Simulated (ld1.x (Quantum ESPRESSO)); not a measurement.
# Pseudopotential generation for Co: ultrasoft, LDA (PW92)

Aim: build the potential from the settings below, then test how well it stands in for the atom: other configurations, scattering, ghost states and the plane-wave cutoff that it needs.

The numbers are computed with ld1.x (Quantum ESPRESSO) 7.5 (LDA (PW92), scalar-relativistic, spin-unpolarised reference atom).

## 1. The design

Typed settings, in words:

```
element                 : cobalt (Co, Z = 27)
type                    : ultrasoft
frozen core             : [Ne]
valence charge          : 17
reference configuration : 3s2 3p6 3d7 4s2 4p0
partial waves           : 3s (bound): rcut 1.15, rcutus 1.40 bohr; 4s (bound): rcut 1.15, rcutus 1.40 bohr; 3p (bound): rcut 1.25, rcutus 1.35 bohr; 4p (bound, empty): rcut 1.25, rcutus 1.35 bohr; 3d (bound): rcut 1.40, rcutus 1.65 bohr; 3d channel at 0.4 Ry: rcut 1.40, rcutus 1.65 bohr
local potential         : all-electron potential smoothed inside 1.45 bohr (lloc = -1)
core correction         : a·sin(br)/r model core inside 0.85 bohr
augmentation charge     : PSQ, radius 1.15 bohr
```

The outer shells as boxes (Hund's rule for the drawing; the calculation is spin-unpolarised):

```
[Ne] core
3s [↑↓]
3p [↑↓][↑↓][↑↓]
3d [↑↓][↑↓][↑ ][↑ ][↑ ]
4s [↑↓]
4p [  ][  ][  ]
```

The nodes and maxima of the atom's own shells, from an earlier all-electron run, set the scale for the radii.

All-electron outer shells of the reference configuration (LDA (PW92), scalar-relativistic, ld1.x):

```csv
shell,level (eV),outermost node (bohr),outermost maximum (bohr)
2s,-897.08,0.08,0.21
2p,-769.44,–,0.17
3s,-101.87,0.31,0.67
3p,-65.52,0.28,0.68
3d,-8.46,–,0.66
4s,-5.67,0.96,2.29
4p,-1.39,1.05,3.21
```

## 2. The generation run

The input, Co.in:

```
 &input
   title='Co', zed=27., rel=1, dft='PW', iswitch=3,
   config='[Ar] 3d7 4s2 4p0',
   nld=3, rlderiv=1.80, eminld=-9.0, emaxld=5.0, deld=0.04
 /
 &inputp
   pseudotype=3, tm=.true., lloc=-1, rcloc=1.45,
   nlcc=.true., rcore=0.85,
   which_augfun='PSQ', rmatch_augfun=1.15,
   file_pseudopw='Co.UPF', file_wfcaegen='ae.wfc', file_wfcncgen='nc.wfc', file_beta='beta', file_chi='chi', file_wfcusgen='us.wfc'
 /
6
3S  1  0   2.00   0.00  1.15  1.40  0.0
4S  2  0   2.00   0.00  1.15  1.40  0.0
3P  2  1   6.00   0.00  1.25  1.35  0.0
4P  3  1   0.00   0.00  1.25  1.35  0.0
3D  3  2   7.00   0.00  1.40  1.65  0.0
3D  3  2   0.00   0.40  1.40  1.65  0.0
 &test
   configts(1)='3s2 3p6 3d7 4s2 4p0'
 /
```

Started as:

```bash
$ ld1.x < Co.in > Co.out
```

Output in Co.out (without the banner and most projector matrices):

```text
     Program LD1 v.7.5
     --------------------------- All-electron run ----------------------------

     Co
     scalar relativistic calculation

     atomic number is 27.00
     dft =PW   lsd =0 sic =0 latt =0  beta=0.20 tr2=1.0E-14
     Exchange-correlation= PW
                           (   1   4   0   0   0   0   0)
     mesh =1193 r(mesh) =  99.89935 a.u. xmin = -7.00 dx = 0.01250
     1 Ry =  13.60569312 eV, c = 137.03599908

     n l     nl                  e(Ry)          e(Ha)          e(eV)
     1 0     1S 1( 2.00)      -556.8791      -278.4396     -7576.7263
     2 0     2S 1( 2.00)       -65.9344       -32.9672      -897.0829
     2 1     2P 1( 6.00)       -56.5530       -28.2765      -769.4428
     3 0     3S 1( 2.00)        -7.4875        -3.7438      -101.8728
     3 1     3P 1( 6.00)        -4.8153        -2.4077       -65.5155
     3 2     3D 1( 7.00)        -0.6219        -0.3109        -8.4612
     4 0     4S 1( 2.00)        -0.4170        -0.2085        -5.6737
     4 1     4P 1( 0.00)        -0.1019        -0.0509        -1.3864

     final scf error:  1.4E-15 reached in  26 iterations

     Etot =   -2781.554957 Ry,   -1390.777478 Ha,  -37844.983144 eV

     Ekin =    2816.198605 Ry,    1408.099303 Ha,   38316.333993 eV
     Encl =   -6668.366426 Ry,   -3334.183213 Ha,  -90727.747225 eV
     Eh   =    1184.410190 Ry,     592.205095 Ha,   16114.721579 eV
     Exc  =    -113.797326 Ry,     -56.898663 Ha,   -1548.291491 eV

     normalization and overlap integrals

     s(1S/1S) =  1.000000  <r> =   0.0563  <r2> =    0.0043  r(max) =   0.0370
     s(2S/2S) =  1.000000  <r> =   0.2560  <r2> =    0.0774  r(max) =   0.2131
     s(2P/2P) =  1.000000  <r> =   0.2252  <r2> =    0.0623  r(max) =   0.1723
     s(3S/3S) =  1.000000  <r> =   0.7752  <r2> =    0.6947  r(max) =   0.6731
     s(3P/3P) =  1.000000  <r> =   0.8170  <r2> =    0.7892  r(max) =   0.6816
     s(3D/3D) =  1.000000  <r> =   1.0710  <r2> =    1.5558  r(max) =   0.6648
     s(4S/4S) =  1.000000  <r> =   2.8691  <r2> =    9.6068  r(max) =   2.2914
     s(4P/4P) =  1.000000  <r> =   4.2681  <r2> =   22.0003  r(max) =   3.2113

     ------------------------ End of All-electron run ------------------------

     --------------------- Generating US pseudopotential ---------------------

      Generating local potential from pseudized AE potential:
      Matching radius rcloc =   1.4500

      Local pseudo, rcloc= 1.461 Estimated cut-off energy=    11.61 Ry

      Computing core charge for nlcc:

       r > 0.85 : true rho core
       r < 0.85 : rho core = a sin(br)/r    a=   0.09  b=   3.41

      Integrated core pseudo-charge :   0.03
      Wfc-us  3S rcutus= 1.390  Estimated cut-off energy=    28.52 Ry
      Wfc-us  4S rcutus= 1.390  Estimated cut-off energy=    58.80 Ry
      Wfc-us  3P rcutus= 1.355  Estimated cut-off energy=    45.86 Ry
      Wfc-us  4P rcutus= 1.355  Estimated cut-off energy=    85.78 Ry
      Wfc-us  3D rcutus= 1.656  Estimated cut-off energy=    42.63 Ry
      Wfc-us  3D rcutus= 1.656  Estimated cut-off energy=    68.24 Ry

     Q pseudized with Bessel functions
     Expected ecutrho=     338.6049 due to l1=  1   l2=  2

     ------------------- End of pseudopotential generation -------------------

     [... the all-electron block is printed once more ...]


     Computing logarithmic derivative in   1.79577
     Computing logarithmic derivative in   1.79577
     Computing the partial wave expansion
     R is outside the sphere for l=    0 j= 0.00
     R is outside the sphere for l=    0 j= 0.00
     R is outside the sphere for l=    1 j= 0.00
     R is outside the sphere for l=    1 j= 0.00
     R is outside the sphere for l=    2 j= 0.00
     R is outside the sphere for l=    2 j= 0.00

     ---------------------- Testing the pseudopotential ----------------------

     Co
     scalar relativistic calculation

     atomic number is 27.00   valence charge is 17.00
     dft =PW   lsd =0 sic =0 latt =0  beta=0.20 tr2=1.0E-14
     mesh =1193 r(mesh) =  99.89935 xmin = -7.00 dx = 0.01250

     n l     nl             e AE (Ry)        e PS (Ry)    De AE-PS (Ry)
     1 0     3S   1( 2.00)       -7.48751       -7.48740       -0.00011
     2 1     3P   1( 6.00)       -4.81530       -4.81520       -0.00011
     3 2     3D   1( 7.00)       -0.62189       -0.62180       -0.00009
     2 0     4S   1( 2.00)       -0.41701       -0.41699       -0.00002
     3 1     4P   1( 0.00)       -0.10190       -0.10189       -0.00001

     eps = 2.9E-15  iter =  7

     Etot =   -2781.554957 Ry,   -1390.777478 Ha,  -37844.983144 eV
     Etotps =  -290.694821 Ry,    -145.347411 Ha,   -3955.104531 eV

     Ekin =      64.331745 Ry,      32.165873 Ha,     875.277981 eV
     Encl =    -590.315347 Ry,    -295.157673 Ha,   -8031.649456 eV
     Ehrt =     250.590929 Ry,     125.295464 Ha,    3409.463275 eV
     Ecxc =     -28.601110 Ry,     -14.300555 Ha,    -389.137921 eV
     (Ecc =      -0.009975 Ry,      -0.004988 Ha,      -0.135723 eV)
     Epseu=      13.298961 Ry,       6.649481 Ha,     180.941589 eV

     ---------------------- End of pseudopotential test ----------------------
```

Wall time 1.2 s (1 thread, shared host). This counts the later configuration tests of the new file too.

Partial waves on a coarse radial grid (AE all-electron, PS pseudo):

| r (bohr) | 4p AE | 4p PS |
| --- | --- | --- |
| 0.082 | 0.0829 | -0.0177 |
| 0.165 | 0.0965 | -0.0679 |
| 0.248 | 0.0304 | -0.1392 |
| 0.330 | -0.0531 | -0.2154 |
| 0.413 | -0.1216 | -0.2821 |
| 0.495 | -0.1624 | -0.3245 |
| 0.578 | -0.1770 | -0.3361 |
| 0.660 | -0.1699 | -0.3157 |
| 0.742 | -0.1474 | -0.2687 |
| 0.825 | -0.1141 | -0.2036 |
| 0.908 | -0.0744 | -0.1314 |
| 0.990 | -0.0320 | -0.0624 |
| 1.072 | 0.0117 | -0.0009 |
| 1.155 | 0.0555 | 0.0522 |
| 1.238 | 0.0981 | 0.0977 |
| 1.320 | 0.1383 | 0.1383 |
| 1.402 | 0.1762 | 0.1762 |
| 1.485 | 0.2121 | 0.2121 |
| 1.568 | 0.2455 | 0.2455 |
| 1.650 | 0.2759 | 0.2759 |
| 1.733 | 0.3041 | 0.3041 |
| 1.815 | 0.3296 | 0.3296 |
| 1.898 | 0.3531 | 0.3531 |
| 1.980 | 0.3741 | 0.3741 |
| 2.062 | 0.3930 | 0.3930 |
| 2.145 | 0.4102 | 0.4102 |

## 3. Testing the new file in other configurations

The input, Co.test.in:

```
 &input
   title='Co', zed=27., rel=1, dft='PW', iswitch=2,
   config='[Ar] 3d7 4s2 4p0'
 /
 &test
   file_pseudo='Co.UPF', nconf=10,
   configts(1)='3s2 3p6 3d7 4s2 4p0',
   configts(2)='3s2 3p6 3d7 4s1 4p0',
   configts(3)='3s2 3p6 3d7 4s0 4p0',
   configts(4)='3s2 3p6 3d6 4s0 4p0',
   configts(5)='3s2 3p5 3d7 4s2 4p0',
   configts(6)='3s2 3p6 3d5 4s0 4p0',
   configts(7)='3s2 3p6 3d6 4s2 4p1',
   configts(8)='3s2 3p6 3d7 4s1.5 4p0',
   configts(9)='3s2 3p6 3d7 4s2 4p0', lsdts(9)=1,
   configts(10)='3s2 3p6 3d7 4s1 4p0', lsdts(10)=1
 /
```

Started as:

```bash
$ ld1.x < Co.test.in > Co.test.out
```

Co.test.out, the pseudopotential blocks:

```text
     ---------------------- Testing the pseudopotential ----------------------

     Co
     scalar relativistic calculation

     atomic number is 27.00   valence charge is 17.00
     dft =PW   lsd =0 sic =0 latt =0  beta=0.20 tr2=1.0E-14
     mesh =1193 r(mesh) =  99.89935 xmin = -7.00 dx = 0.01250

     n l     nl             e AE (Ry)        e PS (Ry)    De AE-PS (Ry)
     1 0     3S   1( 2.00)       -7.48751       -7.48740       -0.00011
     2 1     3P   1( 6.00)       -4.81530       -4.81520       -0.00011
     3 2     3D   1( 7.00)       -0.62189       -0.62180       -0.00009
     2 0     4S   1( 2.00)       -0.41701       -0.41699       -0.00002
     3 1     4P   1( 0.00)       -0.10190       -0.10189       -0.00001

     eps = 2.9E-15  iter =  7

     Etot =   -2781.554957 Ry,   -1390.777478 Ha,  -37844.983144 eV
     Etotps =  -290.694821 Ry,    -145.347411 Ha,   -3955.104531 eV

     Ekin =      64.331745 Ry,      32.165873 Ha,     875.277981 eV
     Encl =    -590.315347 Ry,    -295.157673 Ha,   -8031.649456 eV
     Ehrt =     250.590929 Ry,     125.295464 Ha,    3409.463275 eV
     Ecxc =     -28.601110 Ry,     -14.300555 Ha,    -389.137921 eV
     (Ecc =      -0.009975 Ry,      -0.004988 Ha,      -0.135723 eV)
     Epseu=      13.298961 Ry,       6.649481 Ha,     180.941589 eV

     ---------------------- End of pseudopotential test ----------------------

     ---------------------- Testing the pseudopotential ----------------------

     Co
     [...]
     n l     nl             e AE (Ry)        e PS (Ry)    De AE-PS (Ry)
     1 0     3S   1( 2.00)       -8.14171       -8.14482        0.00312
     2 1     3P   1( 6.00)       -5.47023       -5.47321        0.00298
     3 2     3D   1( 7.00)       -1.27061       -1.27366        0.00305
     2 0     4S   1( 1.00)       -0.96085       -0.96114        0.00029
     3 1     4P   1( 0.00)       -0.56409       -0.56433        0.00024

     eps = 6.1E-15  iter = 15

     Etot =   -2780.872242 Ry,   -1390.436121 Ha,  -37835.694338 eV
     Etotps =  -290.011888 Ry,    -145.005944 Ha,   -3945.812745 eV
     dEtot_ae =       0.682715 Ry
     dEtot_ps =       0.682934 Ry,   Delta E=      -0.000219 Ry

     [...]
     ---------------------- End of pseudopotential test ----------------------

     ---------------------- Testing the pseudopotential ----------------------

     Co
     [...]
     n l     nl             e AE (Ry)        e PS (Ry)    De AE-PS (Ry)
     1 0     3S   1( 2.00)       -8.89598       -8.90045        0.00448
     2 1     3P   1( 6.00)       -6.22492       -6.22925        0.00433
     3 2     3D   1( 7.00)       -2.01353       -2.01844        0.00491
     2 0     4S   1( 0.00)       -1.55146       -1.54942       -0.00204
     3 1     4P   1( 0.00)       -1.08031       -1.07975       -0.00057

     eps = 6.0E-15  iter = 13

     Etot =   -2779.617021 Ry,   -1389.808511 Ha,  -37818.616190 eV
     Etotps =  -288.756824 Ry,    -144.378412 Ha,   -3928.736731 eV
     dEtot_ae =       1.937935 Ry
     dEtot_ps =       1.937998 Ry,   Delta E=      -0.000062 Ry

     [...]
     ---------------------- End of pseudopotential test ----------------------
```

7 tests gave no usable energy difference (3s2 3p6 3d6 4s0 4p0; 3s2 3p5 3d7 4s2 4p0; 3s2 3p6 3d5 4s0 4p0; 3s2 3p6 3d6 4s2 4p1; others); the test run stopped with "negative rho".

Energies count from the reference configuration 3s2 3p6 3d7 4s2 4p0; the error is all-electron less pseudo.

```tsv
valence configuration	charge	ΔE all-electron (eV)	error AE − PS (meV)
3s2 3p6 3d7 4s1 4p0	+1	9.289	-3.0
3s2 3p6 3d7 4s0 4p0	+2	26.367	-0.8
```

## 4. Scattering by logarithmic derivatives

Taken from the files of the generation run. The phase is arctan(r·u′/u) with u = r·R, unwrapped, with energies in Ry. A pole is an energy at which the radial function vanishes at the test radius. The pseudo phase is shifted by a multiple of π to meet the all-electron one at the reference energy. Levels narrower than the energy grid can be missing from the poles. Left out: s, where the overlap operator is not positive , so their phases aren't trusted. The last column is the largest difference on the grid between −1 and +1 Ry.

```tsv
channel	radius (bohr)	reference (Ry)	poles AE	poles PS	window around the reference with phases within 0.05 rad (Ry)	largest difference near zero (rad)
p	1.80	-0.10	-4.60	-4.60	the whole range	0.000
d	1.80	-0.62	-0.05	-0.05	the whole range	0.002
```

Phases (rad) along the scan:

| E (Ry) | d AE | d PS | p AE | p PS |
| --- | --- | --- | --- | --- |
| -9.00 | 1.387 | 1.387 | 1.365 | 1.365 |
| -8.52 | 1.382 | 1.382 | 1.357 | 1.357 |
| -8.04 | 1.376 | 1.376 | 1.347 | 1.347 |
| -7.56 | 1.370 | 1.370 | 1.335 | 1.335 |
| -7.08 | 1.363 | 1.363 | 1.320 | 1.320 |
| -6.60 | 1.356 | 1.356 | 1.299 | 1.299 |
| -6.12 | 1.347 | 1.347 | 1.265 | 1.265 |
| -5.64 | 1.338 | 1.338 | 1.192 | 1.192 |
| -5.16 | 1.327 | 1.327 | 0.801 | 0.801 |
| -4.68 | 1.314 | 1.314 | -1.506 | -1.506 |
| -4.20 | 1.298 | 1.298 | -1.703 | -1.703 |
| -3.72 | 1.279 | 1.279 | -1.765 | -1.765 |
| -3.24 | 1.254 | 1.254 | -1.802 | -1.803 |
| -2.76 | 1.220 | 1.220 | -1.834 | -1.834 |
| -2.28 | 1.169 | 1.168 | -1.865 | -1.865 |
| -1.80 | 1.077 | 1.076 | -1.899 | -1.899 |
| -1.32 | 0.846 | 0.845 | -1.939 | -1.939 |
| -0.84 | -0.237 | -0.238 | -1.988 | -1.988 |
| -0.36 | -1.382 | -1.382 | -2.053 | -2.053 |
| 0.12 | -1.633 | -1.633 | -2.142 | -2.142 |
| 0.60 | -1.743 | -1.745 | -2.273 | -2.273 |
| 1.08 | -1.821 | -1.823 | -2.478 | -2.478 |
| 1.56 | -1.893 | -1.896 | -2.805 | -2.808 |
| 2.04 | -1.973 | -1.978 | -3.266 | -3.272 |
| 2.52 | -2.078 | -2.085 | -3.721 | -3.729 |
| 3.00 | -2.230 | -2.241 | -4.039 | -4.047 |
| 3.48 | -2.476 | -2.492 | -4.237 | -4.245 |
| 3.96 | -2.886 | -2.905 | -4.364 | -4.372 |
| 4.44 | -3.432 | -3.442 | -4.451 | -4.459 |
| 4.92 | -3.883 | -3.881 | -4.514 | -4.522 |

## 5. Cutoff and ghost test in a Bessel basis

A separate test, outside the generator: the pseudo-atom's Hamiltonian at the reference potential is diagonalised in spherical Bessel functions j_l(qr) that vanish at 20 bohr, with q² up to the cutoff.

No cutoffs are read. The overlap operator is not positive in s (lowest eigenvalue -15.920), so the test is not defined there. The ghost test is not conclusive.

## 6. What came out

| quantity | value |
| --- | --- |
| cutoffs | not determined |
| bound ghosts | not determined |
| largest test error (AE − PS) | -3.0 meV, for 3s2 3p6 3d7 4s1 4p0 (7 tests unsolved) |
| largest phase difference near zero energy, channels read | 0.002 rad |
| lowest eigenvalue of the overlap (Bessel basis) | -15.920 (s) |
| density cutoff estimated by the generator | 339 Ry |

What this shows: The overlap operator is not positive definite in s, so a plane-wave run would break down once the basis is large enough. By total energies transferability is very good where solved: the largest error is 3.0 meV on 9.3 eV, for 3s2 3p6 3d7 4s1 4p0. The test run broke off, so later configurations gave nothing; the verdict rests on few tests. No cutoffs are read. Ghosts could not be judged. Near zero energy the phases of the channels with partial waves that could be evaluated agree within 0.002 rad. All of this concerns the isolated atom, not yet a solid.
